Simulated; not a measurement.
# SbW3: a trial structure relaxed

Aim: relax SbW3 from this start, TiAl3 (D0_22) type (I4/mmm, No. 139), and see where it ends.

Program: an electronic-structure code. Level of theory: DFT PBE, scalar-relativistic, plane waves, PAW. These are calculated values, not measurements.

1 further run of the same task is left out (it didn't finish).

### Step 1. The starting structure

The structure is tetragonal, space group I4/mmm (No. 139). The conventional cell has a = 4.087 Å, b = 4.087 Å, c = 9.129 Å, α = 90.00°, β = 90.00°, γ = 90.00°. Sb (site symmetry 4/mmm) is surrounded by 12 W at 2.89 to 3.06 Å. Around W (site symmetry 4/mmm) lie 4 Sb at 2.89 Å and 8 W at 3.06 Å. W (site symmetry -4m2) has 8 W at 2.89 to 3.06 Å and 4 Sb at 3.06 Å as nearest neighbours.

As a file:

```
CELL_PARAMETERS angstrom
-2.04335 2.04335 4.56437
2.04335 -2.04335 4.56437
2.04335 2.04335 -4.56437
ATOMIC_POSITIONS crystal
Sb 0.00000 0.00000 0.00000
W 0.50000 0.50000 0.00000
W 0.25000 0.75000 0.50000
W 0.75000 0.25000 0.50000
```

### Step 2. Probe: one point at the start

Input file input.yaml:

```yaml
crystal:
  lattice:
    - [-2.0433507066, 2.0433507066, 4.5643678121]
    - [2.0433507066, -2.0433507066, 4.5643678121]
    - [2.0433507066, 2.0433507066, -4.5643678121]
  atoms:
    - { symbol: Sb, position: [0.0, 0.0, 0.0] }
    - { symbol: W, position: [0.5, 0.5, 0.0] }
    - { symbol: W, position: [0.25, 0.75, 0.5] }
    - { symbol: W, position: [0.75, 0.25, 0.5] }
basis:
  ecutwfc: 420
kpoints:
  mp_grid: { grid: [6, 6, 6] }
hamiltonian:
  xc: pbe
scf:
  occupations: { method: gaussian, width: 0.1 }
  lower_state_search: "off"
output:
  forces: true
  stress: true
  eigenvalues: true
```

The run is started by

```console
dft run input.yaml --threads 1 --pin off --max-ram 2560MiB --backend cpu --events-out ev --progress --plain --runs-dir out
```

The log of the run (excerpt; [...] marks lines left out):

```text
Warning: RAYON_NUM_THREADS=1 ignored (pool sized by the plan → 1); use --threads N
[...]
Pseudopotentials: kind: paw
Pseudopotential: Sb, paw, valence charge 15, recommended cutoff 420 eV (normal), Sb.paw
Pseudopotential: W, paw, valence charge 14, recommended cutoff 420 eV (normal), W.paw
Functional definition: PBE
[...]
Crystal: 4 atoms, lattice volume = 76.230 Å³
Basis set: ecut = 420 eV, 1459 PW (Γ), exchange–correlation on 80×80×80 points (8 copies of the dense FFT grid, shifted against one another)
Bands: 35, of which v1, the nominal top of the filled ones, is band 29 counted from 1 (28 counted from 0)
Symmetry: 16 space group operations
Space group: I4/mmm (ITA 139), of the structure as read, at distance tolerance 4.2e-5 Å
k-points: 30 of 216
[...]
SCF iter   1: F=—  HF=-37635.848498 eV  |F-HF|=—  |Δ(HF+E_count)|=         —  Δρ=4.59e-3  dr2=2.23e-2  ethr=1.77e-3  ⟨swp⟩=5.7  Hψ=4352  notcnv=0
[...]
SCF iter   6: F=-37635.846988 eV  HF=-37635.846988 eV  |F-HF|=5.91e-9  |Δ(HF+E_count)|=   5.01e-8  Δρ=4.90e-6  dr2=1.87e-8  ethr=1.75e-10  ⟨swp⟩=8.1  Hψ=4047  notcnv=0
[...]
SCF converged after 6 iterations
Free energy (F): -37635.846988 eV
[...]
E sigma→0 (E₀):  -37635.837740 eV
Entropy (-TS):   -0.018497 eV (-4.624 meV/atom)
Fermi energy:    18.356563 eV
[...]
--- Forces (eV/Å), atoms counted from 1 ---
  atom   1  Sb    -0.00000000     0.00000000    -0.00000000
  atom   2  W      0.00000000     0.00000000     0.00000000
  atom   3  W      0.00000000     0.00000000     0.00000000
  atom   4  W      0.00000000    -0.00000000     0.00000000
[...]
--- Stress (GPa, compression-positive) ---
      -19.912726       0.000000       0.000000
        0.000000     -19.912726       0.000000
        0.000000       0.000000     -19.082636
  P = ⅓ Tr σ = -19.6360 GPa (-196.360 kbar)
--- Band table (eV; the first three rows and the last of 30) ---
[...]
```

It took 4.6 s on 1 thread of Intel Xeon Platinum 8488C (Sapphire Rapids), shared host; peak memory 0.43 GiB.

From the probe: pressure -19.6 GPa, largest force 0.00 eV/Å, gap on this mesh none (metal). Stress or forces are large, so a loose relaxation on a coarse mesh comes first.

### Step 3. Coarse relaxation

Edit input.yaml of step 2 so:

```diff
@@ -23 +23,6 @@
   eigenvalues: true
+relax:
+  adjacent_minimum: "off"
+  f_tol: 0.04
+  max_steps: 70
+  cell: { stress_tol: 0.4 }
```

The run is started by

```console
dft run input.yaml --threads 1 --pin off --max-ram 2560MiB --backend cpu --events-out ev --progress --plain --runs-dir out
```

The log of the run:

```text
Warning: RAYON_NUM_THREADS=1 ignored (pool sized by the plan → 1); use --threads N
Engine: dft, x86_64-unknown-linux-gnu
Pseudopotentials: kind: paw
Pseudopotential: Sb, paw, valence charge 15, recommended cutoff 420 eV (normal), Sb.paw
Pseudopotential: W, paw, valence charge 14, recommended cutoff 420 eV (normal), W.paw
Functional definition: PBE
  parameter kappa = 0.804
  parameter beta = 0.06672455060314922
  exchange = pbe_x(kappa = kappa, mu = beta*pi^2/3)
  correlation = pbe_c(beta = beta)
Crystal: 4 atoms, lattice volume = 76.230 Å³
Basis set: ecut = 420 eV, 1459 PW (Γ), exchange–correlation on 80×80×80 points (8 copies of the dense FFT grid, shifted against one another)
Bands: 35, of which v1, the nominal top of the filled ones, is band 29 counted from 1 (28 counted from 0)
Symmetry: 16 space group operations
Space group: I4/mmm (ITA 139), of the structure as read, at distance tolerance 4.2e-5 Å
k-points: 30 of 216
Non-local potential: Sb, projectors of the file, l = 0: 2, l = 1: 2, l = 2: 2, l = 3: 2
Non-local potential: W, projectors of the file, l = 0: 3, l = 1: 2, l = 2: 2, l = 3: 1
PAW form: soft (Blöchl's): semilocal exchange-correlation on the pseudo side does not see the compensation charge
PAW one-centre angular grid: Sb, 590 points (default); XC on 64 Gauss nodes
PAW one-centre angular grid: W, 590 points (default); XC on 64 Gauss nodes
Initial density: superposition of atomic densities (neutral atoms: chi_scale 0, normalization atom), corrected by the library's trained network
Initial wavefunctions: pseudopotential atomic-orbital guess
Functional: x = pbe(κ = 0.804, μ = 0.2195149727645171), c = pbe(β = 0.06672455060314922)
SCF iter   1: F=—  HF=-37635.848498 eV  |F-HF|=—  |Δ(HF+E_count)|=         —  Δρ=4.59e-3  dr2=2.23e-2  ethr=1.77e-3  ⟨swp⟩=5.7  Hψ=4352  notcnv=0
preconditioner: auto → Kerker (q_TF=auto, 2.599 Å⁻¹)  [metal: Δε(μ)=0.015 eV  Ē_g=5.171 eV  σ=0.100 eV  W_gap=0.09  n_scr=30 (ndim 8)  ℏωp=20.4 eV  f_vac=0.000  D(μ)=3.74/eV (n_scr^D=32)]
SCF iter   2: F=—  HF=-37635.847279 eV  |F-HF|=—  |Δ(HF+E_count)|=   1.22e-3  Δρ=2.54e-3  dr2=6.35e-3  ethr=3.91e-5  ⟨swp⟩=1.0  Hψ=1290  notcnv=0
SCF iter   3: F=—  HF=-37635.847013 eV  |F-HF|=—  |Δ(HF+E_count)|=   2.66e-4  Δρ=4.61e-4  dr2=1.93e-4  ethr=1.11e-5  ⟨swp⟩=2.0  Hψ=1277  notcnv=0
SCF iter   4: F=—  HF=-37635.846990 eV  |F-HF|=—  |Δ(HF+E_count)|=   2.31e-5  Δρ=7.59e-5  dr2=3.32e-6  ethr=3.38e-7  ⟨swp⟩=2.0  Hψ=1343  notcnv=0
SCF iter   5: F=—  HF=-37635.846988 eV  |F-HF|=—  |Δ(HF+E_count)|=   1.88e-6  Δρ=2.87e-5  dr2=4.27e-7  ethr=5.83e-9  ⟨swp⟩=2.0  Hψ=1418  notcnv=0
SCF iter   6: F=-37635.846988 eV  HF=-37635.846988 eV  |F-HF|=5.91e-9  |Δ(HF+E_count)|=   5.01e-8  Δρ=4.90e-6  dr2=1.87e-8  ethr=1.75e-10  ⟨swp⟩=8.1  Hψ=4047  notcnv=0
SCF 1 converged in 6 iterations: F = -37635.846988 eV  dr2 = 1.87e-8
relax step   1: F+E_penalty+E_count = -37635.84698843 eV  Δ(F+E_penalty+E_count) = +0.000e0 eV  max|allowed force component| = 2.270e-19 eV/Å  Δτ_max = 0.0000 Å  P = -19.636 GPa  Ω = 76.230 Å³  (6 SCF iters, dr2 threshold 1.00e-7 eV, accepted)
Crystal: 4 atoms, lattice volume = 65.671 Å³
Basis set: ecut = 420 eV, 1315 PW (Γ), exchange–correlation on 80×80×80 points (8 copies of the dense FFT grid, shifted against one another)
Initial density: handed on by an earlier stage of this run
Initial wavefunctions: those handed on with the density
iter 1 solved again at ethr=8.62e-5 eV; its pass at ethr=3.10e-3 eV (dr2=4.91e-2 eV) is discarded
SCF iter   1: F=—  HF=-37636.295109 eV  |F-HF|=—  |Δ(HF+E_count)|=         —  Δρ=7.03e-3  dr2=4.92e-2  ethr=8.62e-5  ⟨swp⟩=1.0  Hψ=5942  notcnv=0
preconditioner: auto → Kerker (q_TF=auto, 2.665 Å⁻¹)  [metal: Δε(μ)=0.019 eV  Ē_g=6.020 eV  σ=0.100 eV  W_gap=0.11  n_scr=14 (ndim 8)  ℏωp=22.0 eV  f_vac=0.000  D(μ)=2.89/eV (n_scr^D=30)]
SCF iter   2: F=—  HF=-37636.289211 eV  |F-HF|=—  |Δ(HF+E_count)|=   5.90e-3  Δρ=4.27e-3  dr2=1.88e-2  ethr=8.62e-5  ⟨swp⟩=1.3  Hψ=1059  notcnv=0
SCF iter   3: F=—  HF=-37636.284922 eV  |F-HF|=—  |Δ(HF+E_count)|=   4.29e-3  Δρ=5.80e-4  dr2=3.91e-4  ethr=3.30e-5  ⟨swp⟩=2.0  Hψ=1381  notcnv=0
SCF iter   4: F=—  HF=-37636.284795 eV  |F-HF|=—  |Δ(HF+E_count)|=   1.27e-4  Δρ=8.91e-5  dr2=6.43e-6  ethr=6.86e-7  ⟨swp⟩=2.0  Hψ=1396  notcnv=0
SCF iter   5: F=—  HF=-37636.284792 eV  |F-HF|=—  |Δ(HF+E_count)|=   3.08e-6  Δρ=2.42e-5  dr2=4.48e-7  ethr=1.13e-8  ⟨swp⟩=2.0  Hψ=1538  notcnv=0
SCF iter   6: F=-37636.284792 eV  HF=-37636.284792 eV  |F-HF|=1.24e-8  |Δ(HF+E_count)|=   5.17e-8  Δρ=6.04e-6  dr2=2.67e-8  ethr=7.02e-10  ⟨swp⟩=6.4  Hψ=4011  notcnv=0
SCF 2 converged in 6 iterations: F = -37636.284792 eV  dr2 = 2.67e-8
relax step   2: F+E_penalty+E_count = -37636.28479234 eV  Δ(F+E_penalty+E_count) = -4.378e-1 eV  max|allowed force component| = 6.939e-18 eV/Å  Δτ_max = 0.0000 Å  P = +10.779 GPa  Ω = 65.671 Å³  energy of the carried Pulay correction = +3.908e-3 eV  (6 SCF iters, dr2 threshold 4.00e-7 eV, accepted)
Crystal: 4 atoms, lattice volume = 69.062 Å³
Basis set: ecut = 420 eV, 1371 PW (Γ), exchange–correlation on 80×80×80 points (8 copies of the dense FFT grid, shifted against one another)
iter 1 solved again at ethr=1.34e-5 eV; its pass at ethr=3.10e-3 eV (dr2=7.65e-3 eV) is discarded
SCF iter   1: F=—  HF=-37636.372438 eV  |F-HF|=—  |Δ(HF+E_count)|=         —  Δρ=2.61e-3  dr2=7.65e-3  ethr=1.34e-5  ⟨swp⟩=1.0  Hψ=5882  notcnv=0
preconditioner: auto → Kerker (q_TF=auto, 2.642 Å⁻¹)  [metal: Δε(μ)=0.025 eV  Ē_g=5.746 eV  σ=0.100 eV  W_gap=0.14  n_scr=14 (ndim 8)  ℏωp=21.4 eV  f_vac=0.000  D(μ)=3.32/eV (n_scr^D=32)]
SCF iter   2: F=—  HF=-37636.371503 eV  |F-HF|=—  |Δ(HF+E_count)|=   9.35e-4  Δρ=1.56e-3  dr2=2.86e-3  ethr=1.34e-5  ⟨swp⟩=1.2  Hψ=1061  notcnv=0
SCF iter   3: F=—  HF=-37636.370854 eV  |F-HF|=—  |Δ(HF+E_count)|=   6.49e-4  Δρ=2.19e-4  dr2=5.67e-5  ethr=5.02e-6  ⟨swp⟩=2.0  Hψ=1379  notcnv=0
SCF iter   4: F=—  HF=-37636.370835 eV  |F-HF|=—  |Δ(HF+E_count)|=   1.93e-5  Δρ=3.25e-5  dr2=9.85e-7  ethr=9.95e-8  ⟨swp⟩=2.0  Hψ=1392  notcnv=0
iter 5 did not close the SCF: its close was put off for the readings that it lacked (scf_convergence_deferred on its scf_iter line)
SCF iter   5: F=-37636.370835 eV  HF=-37636.370835 eV  |F-HF|=3.01e-8  |Δ(HF+E_count)|=   3.88e-7  Δρ=8.25e-6  dr2=5.05e-8  ethr=1.73e-9  ⟨swp⟩=2.0  Hψ=1395  notcnv=0
SCF iter   6: F=-37636.370835 eV  HF=-37636.370835 eV  |F-HF|=1.93e-9  |Δ(HF+E_count)|=   8.67e-9  Δρ=2.28e-6  dr2=3.93e-9  ethr=8.85e-11  ⟨swp⟩=2.4  Hψ=3526  notcnv=0
SCF 3 converged in 6 iterations: F = -37636.370835 eV  dr2 = 3.93e-9
relax step   3: F+E_penalty+E_count = -37636.37083466 eV  Δ(F+E_penalty+E_count) = -8.604e-2 eV  max|allowed force component| = 1.626e-19 eV/Å  Δτ_max = 0.0000 Å  P = -1.942 GPa  Ω = 69.062 Å³  energy of the carried Pulay correction = +2.590e-3 eV  (6 SCF iters, dr2 threshold 4.00e-7 eV, accepted)
Crystal: 4 atoms, lattice volume = 68.523 Å³
iter 1 solved again at ethr=2.82e-7 eV; its pass at ethr=3.10e-3 eV (dr2=1.61e-4 eV) is discarded
SCF iter   1: F=—  HF=-37636.374619 eV  |F-HF|=—  |Δ(HF+E_count)|=         —  Δρ=3.99e-4  dr2=1.77e-4  ethr=2.82e-7  ⟨swp⟩=3.1  Hψ=5285  notcnv=0
preconditioner: auto → Kerker (q_TF=auto, 2.646 Å⁻¹)  [metal: Δε(μ)=0.021 eV  Ē_g=5.784 eV  σ=0.100 eV  W_gap=0.12  n_scr=14 (ndim 8)  ℏωp=21.5 eV  f_vac=0.000  D(μ)=3.23/eV (n_scr^D=32)]
SCF iter   2: F=—  HF=-37636.374598 eV  |F-HF|=—  |Δ(HF+E_count)|=   2.10e-5  Δρ=2.35e-4  dr2=6.33e-5  ethr=2.82e-7  ⟨swp⟩=1.2  Hψ=1063  notcnv=0
SCF iter   3: F=—  HF=-37636.374584 eV  |F-HF|=—  |Δ(HF+E_count)|=   1.42e-5  Δρ=3.42e-5  dr2=1.60e-6  ethr=1.11e-7  ⟨swp⟩=2.0  Hψ=1376  notcnv=0
iter 4 did not close the SCF: its close was put off for the readings that it lacked (scf_convergence_deferred on its scf_iter line)
SCF iter   4: F=-37636.374583 eV  HF=-37636.374583 eV  |F-HF|=2.04e-8  |Δ(HF+E_count)|=   5.35e-7  Δρ=5.44e-6  dr2=2.13e-8  ethr=2.81e-9  ⟨swp⟩=2.0  Hψ=1394  notcnv=0
iter 5 did not close the SCF: its close was put off for the readings that it lacked (scf_convergence_deferred on its scf_iter line)
SCF iter   5: F=-37636.374583 eV  HF=-37636.374583 eV  |F-HF|=1.29e-9  |Δ(HF+E_count)|=   1.19e-8  Δρ=1.67e-6  dr2=2.21e-9  ethr=3.73e-11  ⟨swp⟩=2.0  Hψ=1535  notcnv=0
SCF iter   6: F=-37636.374583 eV  HF=-37636.374583 eV  |F-HF|=5.09e-11  |Δ(HF+E_count)|=  3.64e-10  Δρ=3.96e-7  dr2=1.07e-10  ethr=3.87e-12  ⟨swp⟩=1.1  Hψ=2695  notcnv=0
SCF 4 converged in 6 iterations: F = -37636.374583 eV  dr2 = 1.07e-10
relax step   4: F+E_penalty+E_count = -37636.37458323 eV  Δ(F+E_penalty+E_count) = -3.749e-3 eV  max|allowed force component| = 6.939e-18 eV/Å  Δτ_max = 0.0000 Å  P = -0.144 GPa  Ω = 68.523 Å³  energy of the carried Pulay correction = +2.795e-3 eV  (6 SCF iters, dr2 threshold 4.00e-7 eV, accepted)
Basis set: ecut = 420 eV, 1371 PW (Γ), exchange–correlation on 72×72×72 points (8 copies of the dense FFT grid, shifted against one another)
Initial wavefunctions: pseudopotential atomic-orbital guess (no wavefunctions were taken with the density)
iter 1 solved again at ethr=1.09e-8 eV; its pass at ethr=3.10e-3 eV (dr2=6.19e-6 eV) is discarded
SCF iter   1: F=—  HF=-37636.371825 eV  |F-HF|=—  |Δ(HF+E_count)|=         —  Δρ=2.23e-4  dr2=4.59e-6  ethr=1.09e-8  ⟨swp⟩=3.9  Hψ=7668  notcnv=0
preconditioner: auto → Kerker (q_TF=auto, 2.646 Å⁻¹)  [metal: Δε(μ)=0.020 eV  Ē_g=5.786 eV  σ=0.100 eV  W_gap=0.11  n_scr=14 (ndim 8)  ℏωp=21.5 eV  f_vac=0.000  D(μ)=3.24/eV (n_scr^D=32)]
SCF iter   2: F=—  HF=-37636.371827 eV  |F-HF|=—  |Δ(HF+E_count)|=   1.86e-6  Δρ=1.19e-4  dr2=1.29e-6  ethr=8.06e-9  ⟨swp⟩=1.0  Hψ=1050  notcnv=0
SCF iter   3: F=—  HF=-37636.371827 eV  |F-HF|=—  |Δ(HF+E_count)|=   7.92e-7  Δρ=4.69e-6  dr2=5.52e-9  ethr=2.26e-9  ⟨swp⟩=2.6  Hψ=1798  notcnv=0
iter 4 did not close the SCF: its close was put off for the readings that it lacked (scf_convergence_deferred on its scf_iter line)
SCF iter   4: F=-37636.371827 eV  HF=-37636.371827 eV  |F-HF|=1.16e-10  |Δ(HF+E_count)|=   1.19e-9  Δρ=1.00e-6  dr2=4.62e-10  ethr=9.69e-12  ⟨swp⟩=2.3  Hψ=1435  notcnv=0
iter 5 did not close the SCF: its close was put off for the readings that it lacked (scf_convergence_deferred on its scf_iter line)
SCF iter   5: F=-37636.371827 eV  HF=-37636.371827 eV  |F-HF|=7.28e-12  |Δ(HF+E_count)|=  5.09e-11  Δρ=1.39e-7  dr2=1.28e-11  ethr=1.00e-12  ⟨swp⟩=2.8  Hψ=1546  notcnv=0
SCF iter   6: F=-37636.371827 eV  HF=-37636.371827 eV  |F-HF|=7.28e-12  |Δ(HF+E_count)|=  1.46e-11  Δρ=4.59e-8  dr2=2.21e-12  ethr=1.00e-12  ⟨swp⟩=1.7  Hψ=2262  notcnv=0
SCF 5 converged in 6 iterations: F = -37636.371827 eV  dr2 = 2.21e-12
relax step   5: F+E_penalty+E_count = -37636.37182741 eV  Δ(F+E_penalty+E_count) = +2.756e-3 eV  max|allowed force component| = 6.939e-18 eV/Å  Δτ_max = 0.0000 Å  P = -0.149 GPa  Ω = 68.523 Å³  stress off target by 1.83e-1 GPa  SCF on the basis re-selected at this cell (its energy is not comparable with the rows above)  (6 SCF iters)
basis re-selected at this cell: Δ(F+E_penalty+E_count) = +2.756e-3 eV, ΔP = -0.005 GPa vs the last step (what re-selecting the basis moved, of the pressure what is left beyond the Pulay correction that the steps carried, after the strain that the cell walked since its last selection, with what the two solves' SCF thresholds leave and, on support functions, any second-order correction that the steps lacked; it is no measure of the basis error at this ecutwfc). The dense FFT grid was sized anew with the basis: this SCF ran on 36×36×36 points, the steps before it on 40×40×40, so part of this shift can come from that change (see relax.cell in the input reference). This SCF's stress stands 1.83e-1 GPa from its target on what of the cell is left free (relax.cell.stress_tol is 4.00e-1 GPa) and its largest allowed force component is 6.94e-18 eV/Å (relax.f_tol is 4.00e-2 eV/Å): within both
SCF converged after 6 iterations
Free energy (F): -37636.371827 eV
Harris-Foulkes:  -37636.371827 eV  (|F-HF|=7.28e-12)
Internal energy: -37636.355643 eV  (E = F + TS)
E sigma→0 (E₀):  -37636.363735 eV
Entropy (-TS):   -0.016184 eV (-4.046 meV/atom)
Fermi energy:    20.797018 eV
--- Per-component energies (eV) ---
  E_band       = -337.672963
  E_kinetic    = 1561.602665
  E_local      = -3037.819553  (includes V_loc(G=0)·N_el)
  E_nonlocal   = 371.063625
  E_hartree    = 1229.575393
  E_xc         = -939.344719
  E_vxc        = -813.181273  (∫ρ·V_xc dr)
  E_paw        = -30268.370129  (= ΣΔE_a)
  E_vpaw       = -878.488988  (= ΣTr[D̂ρ^β])
  E_aug_tail   = -0.000174  (compensation charges beyond the density's cutoff)
  E_ewald      = -6553.062751
  E_smearing   = -0.016184  (= −TS)
  E_closure    = 0.000000  (closes the sum)
  Σ components = -37636.371827   (vs F -37636.371827, Δ=0.00e0)
--- Forces (eV/Å), atoms counted from 1 ---
  atom   1  Sb     0.00000000     0.00000000    -0.00000000
  atom   2  W     -0.00000000    -0.00000000     0.00000000
  atom   3  W      0.00000000     0.00000000     0.00000000
  atom   4  W     -0.00000000     0.00000000    -0.00000000
  max |Σ_I F_I| component: 8.67e-19 eV/Å
--- Stress (GPa, compression-positive) ---
       -0.183497       0.000000      -0.000000
        0.000000      -0.183497      -0.000000
       -0.000000      -0.000000      -0.079075
  P = ⅓ Tr σ = -0.1487 GPa (-1.487 kbar)
--- Band table (eV; the first three rows and the last of 30) ---
  k-point 0: bands = ["-53.3162", "-53.2167", "-53.0983", "-17.8555", "-17.8437", "-17.8437", "-17.5020", "-17.4468", "-17.4468", "-17.1563", "-17.1493", "-17.1493", "-8.9592", "-8.9424", "-8.9346", "-8.9346", "-8.9093", "7.8232", "14.8049", "15.1003", "16.4671", "16.4671", "16.8484", "18.0203", "18.6679", "19.2846", "19.2846", "20.1089", "20.7219", "20.8961", "22.5434", "22.5434", "23.4091", "23.6803", "23.6803"]
  k-point 1: bands = ["-53.3033", "-53.2285", "-53.0991", "-17.9128", "-17.7739", "-17.6666", "-17.6085", "-17.4810", "-17.3596", "-17.3242", "-17.1724", "-17.1374", "-8.9551", "-8.9369", "-8.9339", "-8.9314", "-8.9034", "8.4012", "14.6260", "15.4443", "15.6617", "16.3561", "17.4187", "18.1910", "18.2220", "18.5974", "19.2033", "20.4343", "21.1288", "21.3199", "22.0857", "22.3206", "23.1337", "23.3353", "24.4391"]
  k-point 2: bands = ["-53.2771", "-53.2519", "-53.1011", "-17.9848", "-17.7633", "-17.7182", "-17.6571", "-17.4345", "-17.2997", "-17.2836", "-17.2236", "-17.1177", "-8.9511", "-8.9417", "-8.9336", "-8.9319", "-8.8929", "9.4844", "13.5282", "15.7297", "16.3035", "16.5285", "16.9321", "17.4741", "18.5146", "18.8976", "19.6877", "19.9038", "20.7776", "21.6982", "21.8613", "22.3735", "22.7659", "22.9134", "24.0018"]
  k-point 29: bands = ["-53.3115", "-53.2167", "-53.1030", "-17.8892", "-17.8892", "-17.6771", "-17.4951", "-17.3692", "-17.3692", "-17.3540", "-17.1779", "-17.1779", "-8.9586", "-8.9421", "-8.9389", "-8.9389", "-8.9155", "8.8414", "12.5720", "15.3512", "16.4005", "16.8854", "16.8854", "17.1723", "18.3991", "18.6703", "18.6703", "19.9852", "21.2396", "22.2618", "22.2618", "23.7229", "23.7229", "24.3519", "24.4906"]
--- Relaxed structure (4 steps of the walk, 4 accepted, 1 SCFs on fresh bases) ---
  F+E_penalty+E_count = -37636.37182741 eV   max|allowed force component| = 6.939e-18 eV/Å   (the final SCF, on the basis selected at the relaxed cell)
  cell:  # Å, volume = 68.5228 Å³
    - [-1.9716936714806044, 1.9716936714806044, 4.406527740898894]
    - [1.9716936714806044, -1.9716936714806044, 4.406527740898894]
    - [1.9716936714806044, 1.9716936714806044, -4.406527740898894]
  atoms:
    - { symbol: Sb, position: [1.0585111985558012e-36, -1.3300423320983763e-35, -1.2241912122427963e-35] }
    - { symbol: W, position: [0.5000000000000001, 0.5000000000000001, -4.8997298419085e-37] }
    - { symbol: W, position: [0.25000000000000006, 0.75, 0.5] }
    - { symbol: W, position: [0.75, 0.25000000000000006, 0.5] }
```

Wall time 27 s (1 thread of Intel Xeon Platinum 8488C (Sapphire Rapids), shared host); peak memory 0.46 GiB.

Step by step:

```csv
step,energy from step 1 (eV/cell),largest force component (eV/Å),pressure (GPa),volume (Å³)
1,0.0000,0.0000,-19.64,76.23
2,-0.4378,0.0000,10.78,65.67
3,-0.5238,0.0000,-1.94,69.06
4,-0.5276,0.0000,-0.14,68.52
5,-0.5248,0.0000,-0.15,68.52
```

Step 1 is the start. Step 5 repeats the geometry before it on a plane-wave basis chosen anew for that cell, so its energy need not be comparable with the rows above.

Lengths and angles in the start's conventional setting:

|  | before | after | change |
| --- | --- | --- | --- |
| a (Å) | 4.087 | 3.943 | -3.5 % |
| b (Å) | 4.087 | 3.943 | -3.5 % |
| c (Å) | 9.129 | 8.813 | -3.5 % |
| volume (Å³/atom) | 19.06 | 17.13 | -10.1 % |
| shortest distance (Å) | 2.890 | 2.788 | -3.5 % |
| space group (0.01 Å) | I4/mmm | I4/mmm | same |

Forces and stress were held to the start's 16 operations: a distortion of lower symmetry was not tested.

[end of part 1 of 2]
